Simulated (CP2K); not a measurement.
**GFN1-xTB run of CH2FNOSi (SMILES O=C=N[SiH2]F)**

Aim: the vertical ionisation energy of CH2FNOSi at GFN1-xTB, from 2 runs. 

Program for the calculation: CP2K 2026.2.

2 further runs of the same task are left out: 1 that didn't finish, 1 set aside as unsound or not needed. Runs told in other sessions of the task aren't counted.

### Step 1. The structure to begin with

CH2FNOSi: 7 atoms, total charge 0, spin state singlet. As SMILES, `O=C=N[SiH2]F`. Geometry: relaxed at PBE0-D4/def2-TZVP. This is one conformer, not always the lowest.

Bond lengths: O1–C2 1.162 Å, C2–N3 1.195 Å, N3–Si4 1.694 Å, Si4–F5 1.591 Å, Si4–H6 1.475 Å, Si4–H7 1.475 Å. Angles: O1–C2–N3 178.4°, C2–N3–Si4 166.0°, N3–Si4–F5 109.2°, N3–Si4–H6 109.0°, N3–Si4–H7 109.0°, F5–Si4–H6 108.2°, F5–Si4–H7 108.2°, H6–Si4–H7 113.2°.

### Step 2. The energy at GFN1-xTB

Input file calc.inp:

```
&GLOBAL
  PROJECT_NAME calc
  RUN_TYPE ENERGY
  PRINT_LEVEL MEDIUM
&END GLOBAL

&FORCE_EVAL
  METHOD Quickstep
  &DFT
    ! Quickstep
    &QS
      METHOD XTB
      EPS_DEFAULT 1.0E-10
      &XTB
        GFN_TYPE 1
        CHECK_ATOMIC_CHARGES F
      &END XTB
    &END QS
    &POISSON
      PERIODIC NONE
      POISSON_SOLVER ANALYTIC
    &END POISSON
    ! SCF settings
    &SCF
      SCF_GUESS ATOMIC
      EPS_SCF 1.0E-07
      MAX_SCF 80
      ADDED_MOS 4
      &DIAGONALIZATION
        ALGORITHM STANDARD
      &END DIAGONALIZATION
      &MIXING
        METHOD BROYDEN_MIXING
        ALPHA 0.2
        NBUFFER 8
      &END MIXING
      &SMEAR ON
        METHOD FERMI_DIRAC
        ELECTRONIC_TEMPERATURE [K] 300
      &END SMEAR
    &END SCF
    ! extra output
    &PRINT
      &MOMENTS
        PERIODIC F
        REFERENCE COM
        MAX_MOMENT 1
      &END MOMENTS
      &MO ON
        ENERGIES T
        OCCUPATION_NUMBERS T
        NDIGITS 6
        &EACH
          QS_SCF 0
        &END EACH
        ADD_LAST NUMERIC
      &END MO
      &HIRSHFELD OFF
      &END HIRSHFELD
    &END PRINT
  &END DFT
  &SUBSYS
    &CELL
      ABC 14.2 16.6 14.5
      PERIODIC NONE
    &END CELL
    &COORD
      SCALED T
      O    0.42136972   0.36207831   0.45180000
      C    0.44016549   0.42780723   0.47220690
      N    0.46044014   0.49471687   0.49511724
      Si   0.47671479   0.59559036   0.50289655
      F    0.43218662   0.63792169   0.41462759
      H    0.42725000   0.62583133   0.58537241
      H    0.57863028   0.61277711   0.50391724
    &END COORD
  &END SUBSYS
&END FORCE_EVAL
```

Command:

```bash
$ OMP_NUM_THREADS=1 cp2k.psmp -i calc.inp > calc.out 2>&1
```

Log:

```text
CP2K| version string:                                       CP2K version 2026.2
[...]
 GLOBAL| Method name                                                        CP2K
[...]
 GLOBAL| Run type                                                         ENERGY
[...]
                             - Atoms:                                          7
[...]
                             - Spherical basis functions:                     29
[...]
 Number of electrons:                                                         28
[...]
     1 NoMix/Diag. 0.20E+00    0.0     1.28508938       -17.8684632608 -1.79E+01
[...]
    64 Broy./Diag. 0.20E+00    0.0     0.00000007       -18.2250705595  6.75E-07
  *** SCF run converged in    64 steps ***
[...]
  Fermi energy:                                                -0.27737908885594
[...]
 TB_DIPOLE| Moment [Debye]          0.99994564       1.76377454       1.50773191
 TB_DIPOLE| Derivative [a.u.]       0.00000000       0.00000000       0.00000000
[...]
 ENERGY| Total FORCE_EVAL ( QS ) energy [hartree]            -18.225070559529019
[...]
```

Wall time 0.42 s (1 thread of Arm Neoverse V1, shared host).

### Step 3. The doublet cation

Input file run.inp:

```
&GLOBAL
   PROJECT_NAME run
   RUN_TYPE ENERGY
   PRINT_LEVEL MEDIUM
&END GLOBAL

&FORCE_EVAL
   METHOD Quickstep
   &DFT
      CHARGE 1
      MULTIPLICITY 2
      UNRESTRICTED_KOHN_SHAM T
      &QS
         METHOD XTB
         EPS_DEFAULT 1.0E-10
         &XTB
            GFN_TYPE 1
            CHECK_ATOMIC_CHARGES F
         &END XTB
      &END QS
      &POISSON
         PERIODIC NONE
         POISSON_SOLVER ANALYTIC
      &END POISSON
      ! SCF settings
      &SCF
         SCF_GUESS ATOMIC
         EPS_SCF 1.0E-07
         MAX_SCF 80
         ADDED_MOS 4
         &DIAGONALIZATION
            ALGORITHM STANDARD
         &END DIAGONALIZATION
         &MIXING
            METHOD BROYDEN_MIXING
            ALPHA 0.2
            NBUFFER 8
         &END MIXING
         &SMEAR ON
            METHOD FERMI_DIRAC
            ELECTRONIC_TEMPERATURE [K] 300
            FIXED_MAGNETIC_MOMENT 1.0
         &END SMEAR
      &END SCF
      &PRINT
         &MOMENTS
            PERIODIC F
            REFERENCE COM
            MAX_MOMENT 1
         &END MOMENTS
         &MO ON
            ENERGIES T
            OCCUPATION_NUMBERS T
            NDIGITS 6
            &EACH
               QS_SCF 0
            &END EACH
            ADD_LAST NUMERIC
         &END MO
         &HIRSHFELD OFF
         &END HIRSHFELD
      &END PRINT
   &END DFT
   ! atoms, cell and kinds
   &SUBSYS
      &CELL
         ABC 14.2 16.6 14.5
         PERIODIC NONE
      &END CELL
      &COORD
         SCALED T
         O    0.42136972   0.36207831   0.45180000
         C    0.44016549   0.42780723   0.47220690
         N    0.46044014   0.49471687   0.49511724
         Si   0.47671479   0.59559036   0.50289655
         F    0.43218662   0.63792169   0.41462759
         H    0.42725000   0.62583133   0.58537241
         H    0.57863028   0.61277711   0.50391724
      &END COORD
   &END SUBSYS
&END FORCE_EVAL
```

Command:

```bash
$ OMP_NUM_THREADS=1 cp2k.psmp run.inp > run.out
```

Log:

```text
CP2K| version string:                                       CP2K version 2026.2
[...]
 GLOBAL| Method name                                                        CP2K
[...]
 GLOBAL| Run type                                                         ENERGY
[...]
                             - Atoms:                                          7
[...]
                             - Spherical basis functions:                     29
[...]
 Number of electrons:                                                         14
[...]
     1 NoMix/Diag. 0.20E+00    0.0     0.79405964       -17.2072786689 -1.72E+01
[...]
    55 Broy./Diag. 0.20E+00    0.0     0.00000006       -17.6441306618 -3.12E-07
  *** SCF run converged in    55 steps ***
[...]
  Fermi energy:                                                -0.59981511000523
[...]
 TB_DIPOLE| Moment [Debye]          2.48401935       3.97132362       3.80650335
 TB_DIPOLE| Derivative [a.u.]       0.00000000       0.00000000       0.00000000
[...]
 ENERGY| Total FORCE_EVAL ( QS ) energy [hartree]            -17.644130661818330
[...]
```

Run time: 0.44 s. Hardware: 1 thread of Arm Neoverse V1, shared host.

### Step 4. Summary of results

Level: GFN1-xTB.

| quantity | value |
| --- | --- |
| singlet CH2FNOSi: total energy | -18.22507 Eh |
| singlet CH2FNOSi: dipole moment (from atomic charges alone) | 2.53 D |
| singlet CH2FNOSi: HOMO energy | -12.69 eV |
| singlet CH2FNOSi: LUMO energy | -6.65 eV |
| singlet CH2FNOSi: HOMO–LUMO gap | 6.04 eV |
| singlet CH2FNOSi: dispersion energy | -5.03 kJ/mol |
| doublet cation: total energy | -17.64413 Eh |
| doublet cation: HOMO energy (highest over α and β) | -18.95 eV |
| doublet cation: LUMO energy (lowest over α and β) | -18.95 eV |
| doublet cation: dispersion energy | -5.03 kJ/mol |
| vertical ionisation energy (to the doublet cation) | 15.808 eV |

In words: Removing an electron at fixed nuclei costs 15.81 eV (365 kcal/mol). No empirical shift is applied, and without it xTB methods put this difference several eV too high. The dipole (singlet CH2FNOSi) comes from point charges on the atoms alone, without atomic dipoles, so it is partial. HOMO and LUMO (doublet cation) coincide because both belong to a partly filled level; that is no closing of a gap.
